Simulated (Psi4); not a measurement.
# C2H3Br (vinyl bromide): PBE/cc-pVDZ (sweep point 4)

What is the vertical singlet–triplet gap of C2H3Br (vinyl bromide) at PBE/cc-pVDZ (sweep point 4)? 

The results are computed with Psi4 1.11.

4 further runs of the same task are left out: 4 set aside as unsound or not needed.

## 1. The structure to begin with

The species is C2H3Br (6 atoms), meant as a singlet with charge 0. SMILES: `C=CBr`. Geometry: relaxed at PBE0-D4/def2-TZVP.

Bond lengths: C1–C2 1.319 Å, C2–Br3 1.881 Å, C1–H4 1.083 Å, C1–H5 1.084 Å, C2–H6 1.082 Å. Angles: C1–C2–Br3 123.4°, C1–C2–H6 124.1°, Br3–C2–H6 112.6°, C2–C1–H4 122.5°, C2–C1–H5 119.4°, H4–C1–H5 118.1°.

## 2. A single-point energy at PBE/cc-pVDZ (sweep point 4)

calc.inp

```
memory 1.6 GB

molecule {
  0 1
  C     -0.550460     0.207600    -0.473000
  C      0.418150     0.025740     0.403150
  Br     1.201850    -1.649360     0.746820
  H     -0.963860    -0.603240    -1.059290
  H     -0.955390     1.202650    -0.619610
  H      0.849720     0.816610     1.001930
  symmetry c1
}

set {
  puream               true
  scf_type             pk
  dft_radial_points    50
  dft_spherical_points 194
}

result, w = energy('pbe/cc-pVDZ', return_wfn=True)
print_variables()
```

On the command line:

```bash
$ psi4 -i calc.inp -o calc.out -n 1
```

calc.out:

```text
[...]
  Running in c1 symmetry.
[...]
  Nuclear repulsion =  145.186770947368899
[...]
  Multiplicity = 1
[...]
  Nalpha       = 25
  Nbeta        = 25
[...]
    Number of basis functions: 70
[...]
   @RKS iter   1: -2651.24959428212833   -1.24774e+00   1.24251e-02 DIIS/ADIIS
[...]
   @RKS iter   9: -2651.62168481721255   -7.92425e-08   6.77123e-07 DIIS
[...]
    Orbital Energies [Eh]
    ---------------------
    Doubly Occupied:
       1A   -481.025573     2A    -61.838951     3A    -55.754450
       4A    -55.750788     5A    -55.750487     6A     -9.950930
       7A     -9.907966     8A     -8.425401     9A     -6.303508
      10A     -6.290426    11A     -6.289534    12A     -2.501313
      13A     -2.497951    14A     -2.497374    15A     -2.487658
      16A     -2.487639    17A     -0.761200    18A     -0.672151
      19A     -0.522811    20A     -0.432034    21A     -0.395095
      22A     -0.329055    23A     -0.305996    24A     -0.250652
      25A     -0.224853
[...]
  @RKS Final Energy: -2651.62168481721255
   => Energetics <=
    Nuclear Repulsion Energy =            145.1867709473688990
    One-Electron Energy =               -3974.3947594007881889
    Two-Electron Energy =                1280.3156562848207614
    DFT Exchange-Correlation Energy =    -102.7293526486142952
    Empirical Dispersion Energy =           0.0000000000000000
    VV10 Nonlocal Energy =                  0.0000000000000000
    Total Energy =                      -2651.6216848172125538
[...]
 Multipole Moments:
 ------------------------------------------------------------------------------------
     Multipole            Electronic (a.u.)      Nuclear  (a.u.)        Total (a.u.)
 ------------------------------------------------------------------------------------
 L = 1.  Multiply by 2.5417464519 to convert [e a0] to [Debye]
 Dipole X            :          6.0265542           -6.2451275           -0.2185733
 Dipole Y            :         -8.1288776            8.5521462            0.4232686
 Dipole Z            :          3.7787241           -3.8850681           -0.1063440
 Magnitude           :                                                    0.4880980
[...]
```

Wall time 16 s (1 thread of Intel Xeon at 2.70GHz, shared host); peak memory 0.55 GiB.

## 3. The triplet, same level

calc.in

```
memory 1600 mb

molecule molecule1 {
  0 3
  C     -0.550460     0.207600    -0.473000
  C      0.418150     0.025740     0.403150
  Br     1.201850    -1.649360     0.746820
  H     -0.963860    -0.603240    -1.059290
  H     -0.955390     1.202650    -0.619610
  H      0.849720     0.816610     1.001930
  units angstrom
  symmetry c1
}

set {
  basis                cc-pVDZ
  reference            uks
  puream               true
  scf_type             pk
  dft_radial_points    50
  dft_spherical_points 194
  maxiter              100
}

e, wfn = energy("pbe", return_wfn=True)
```

On the command line:

```bash
$ psi4 calc.in calc.out -n 1
```

calc.out:

```text
[...]
  Running in c1 symmetry.
[...]
  Nuclear repulsion =  145.186770947368899
[...]
  Multiplicity = 3
[...]
  Nalpha       = 26
  Nbeta        = 24
[...]
    Number of basis functions: 70
[...]
   @UKS iter   1: -2650.71563572160812   -7.13777e-01   1.55000e-02 ADIIS/DIIS
[...]
   @UKS iter  11: -2651.46394177299590   -3.39787e-09   3.94473e-07 DIIS
[...]
   @S^2 Observed:                2.005384449E+00
[...]
    Orbital Energies [Eh]
    ---------------------
    Alpha Occupied:
       1A   -481.048250     2A    -61.860883     3A    -55.775844
       4A    -55.773994     5A    -55.772224     6A     -9.936116
       7A     -9.902214     8A     -8.447032     9A     -6.323013
      10A     -6.315238    11A     -6.310252    12A     -2.521797
      13A     -2.520350    14A     -2.516698    15A     -2.511009
      16A     -2.510560    17A     -0.777608    18A     -0.691944
      19A     -0.523985    20A     -0.435346    21A     -0.399242
      22A     -0.335318    23A     -0.329344    24A     -0.265335
      25A     -0.257101    26A     -0.071572
    Alpha Virtual:
[...]
  @UKS Final Energy: -2651.46394177299590
   => Energetics <=
    Nuclear Repulsion Energy =            145.1867709473688990
    One-Electron Energy =               -3973.6086845032646124
    Two-Electron Energy =                1279.7268536074593612
    DFT Exchange-Correlation Energy =    -102.7688818245597986
    Empirical Dispersion Energy =           0.0000000000000000
    VV10 Nonlocal Energy =                  0.0000000000000000
    Total Energy =                      -2651.4639417729958950
[...]
 Multipole Moments:
 ------------------------------------------------------------------------------------
     Multipole            Electronic (a.u.)      Nuclear  (a.u.)        Total (a.u.)
 ------------------------------------------------------------------------------------
 L = 1.  Multiply by 2.5417464519 to convert [e a0] to [Debye]
 Dipole X            :          6.2259109           -6.2451275           -0.0192166
 Dipole Y            :         -8.4058614            8.5521462            0.1462848
 Dipole Z            :          3.9017915           -3.8850681            0.0167234
 Magnitude           :                                                    0.1484863
[...]
```

It took 17 s on 1 thread of Intel Xeon at 2.70GHz, shared host; peak memory 0.55 GiB.

## 4. Outcome

Level: PBE/cc-pVDZ (sweep point 4).

```
                                        quantity           value
                           singlet: total energy  -2651.62168 Eh
                          singlet: dipole moment          1.24 D
                            singlet: HOMO energy        -6.12 eV
                            singlet: LUMO energy        -1.06 eV
                          singlet: HOMO–LUMO gap         5.06 eV
                           triplet: total energy  -2651.46394 Eh
                          triplet: dipole moment          0.38 D
     triplet: HOMO energy (highest over α and β)        -1.95 eV
                                   triplet: ⟨S²⟩           2.005
vertical energy of the triplet above the singlet        4.292 eV
```

**Reading.** At this shape the triplet lies 4.29 eV (99 kcal/mol) above the singlet.
